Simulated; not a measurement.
This script for the DFT code, driven from Python starts 3 runs on CH6AlFOSi, SMILES [OH][Al]([F])[CH2][SiH3]. What input does the engine get in each?

The script, `ip.py`:
```python
"""Removing and adding an electron on CH6AlFOSi at fixed geometry."""

import dft as az

BASIS = "def2-SVPD"
FUNCTIONAL = "b3lyp"


def single_point(molecule, charge=0, unpaired=0):
    calc = (
        molecule.calculation()
        .basis(gaussian=BASIS)
        .functional(FUNCTIONAL)
    )
    if charge:
        calc = calc.charge(charge)
    if unpaired:
        calc = calc.spin("collinear", total=unpaired)
    return calc.run().report["free_energy_ev"]

GEOMETRY = """
O    -0.13290    0.73520    2.47230
Al    0.73720   -0.35690    1.35180
F     2.38930   -0.84790    1.75160
C    -0.03370   -0.99880   -0.32820
Si   -0.55220    0.43880   -1.42250
H     0.03750    1.70100    2.12230
H    -0.99930   -1.57750   -0.07130
H     0.64050   -1.65110   -0.87250
H    -1.48910    1.33850   -0.64520
H     0.66420    1.20180   -1.71900
H    -1.19620   -0.04020   -2.61890
"""

system = az.Crystal.molecule()
for line in GEOMETRY.strip().splitlines():
    symbol, *xyz = line.split()
    system = system.atom(symbol, [float(v) for v in xyz])

# total-energy differences at one geometry
parent = single_point(system, 0, 0)
cation = single_point(system, 1, 1)
print(f"E(N)   = {parent:.5f} eV")
print(f"E(N-1) = {cation:.5f} eV  (1 unpaired)")
print(f"vertical ionisation energy {cation - parent:.3f} eV")
anion = single_point(system, -1, 1)
print(f"E(N+1) = {anion:.5f} eV  (1 unpaired)")
print(f"vertical electron affinity {parent - anion:.3f} eV" + ("" if anion < parent else " (unbound in this basis)"))
print(f"fundamental gap IP - EA = {cation + anion - 2 * parent:.3f} eV")
```

Run 1:
```yaml
crystal:
  periodic: [false, false, false]
  atoms:
    - { symbol: O, position_ang: [-0.1329, 0.7352, 2.4723] }
    - { symbol: Al, position_ang: [0.7372, -0.3569, 1.3518] }
    - { symbol: F, position_ang: [2.3893, -0.8479, 1.7516] }
    - { symbol: C, position_ang: [-0.0337, -0.9988, -0.3282] }
    - { symbol: Si, position_ang: [-0.5522, 0.4388, -1.4225] }
    - { symbol: H, position_ang: [0.0375, 1.701, 2.1223] }
    - { symbol: H, position_ang: [-0.9993, -1.5775, -0.0713] }
    - { symbol: H, position_ang: [0.6405, -1.6511, -0.8725] }
    - { symbol: H, position_ang: [-1.4891, 1.3385, -0.6452] }
    - { symbol: H, position_ang: [0.6642, 1.2018, -1.719] }
    - { symbol: H, position_ang: [-1.1962, -0.0402, -2.6189] }
basis:
  gaussian:
    orbitals: def2-SVPD
hamiltonian:
  xc: b3lyp
```

Run 2, against run 1:
```diff
+magnetization:
+  spin_polarized: true
+  initial_magnetization: 1.0
+total_charge: 1.0
```

Run 3, against run 1:
```diff
+magnetization:
+  spin_polarized: true
+  initial_magnetization: 1.0
+total_charge: -1.0
```

`python ip.py` gives:
```text
E(N)   = -20369.32498 eV
E(N-1) = -20358.68650 eV  (1 unpaired)
vertical ionisation energy 10.638 eV
E(N+1) = -20369.33060 eV  (1 unpaired)
vertical electron affinity 0.006 eV
fundamental gap IP - EA = 10.633 eV
```

At this unrelaxed geometry removing an electron costs 10.64 eV and adding one releases 0.01 eV.

What to keep in mind:
- Total energies depend on the basis set; only differences at equal settings carry meaning.
- The geometry is a force-field or estimated start, not a minimum of this method, and the basis set is short of its limit. All parts are taken at fixed geometry, without zero-point energy. At an unrelaxed start these energies can be a whole eV from those at the minimum, and a small affinity can change sign.
- b3lyp holds the VWN-RPA fit, as in Gaussian; the form of ORCA and Turbomole is b3lyp5.
- Run time: 57 s on 1 thread of Arm Neoverse V2, on a shared host, peak memory 0.59 GiB.
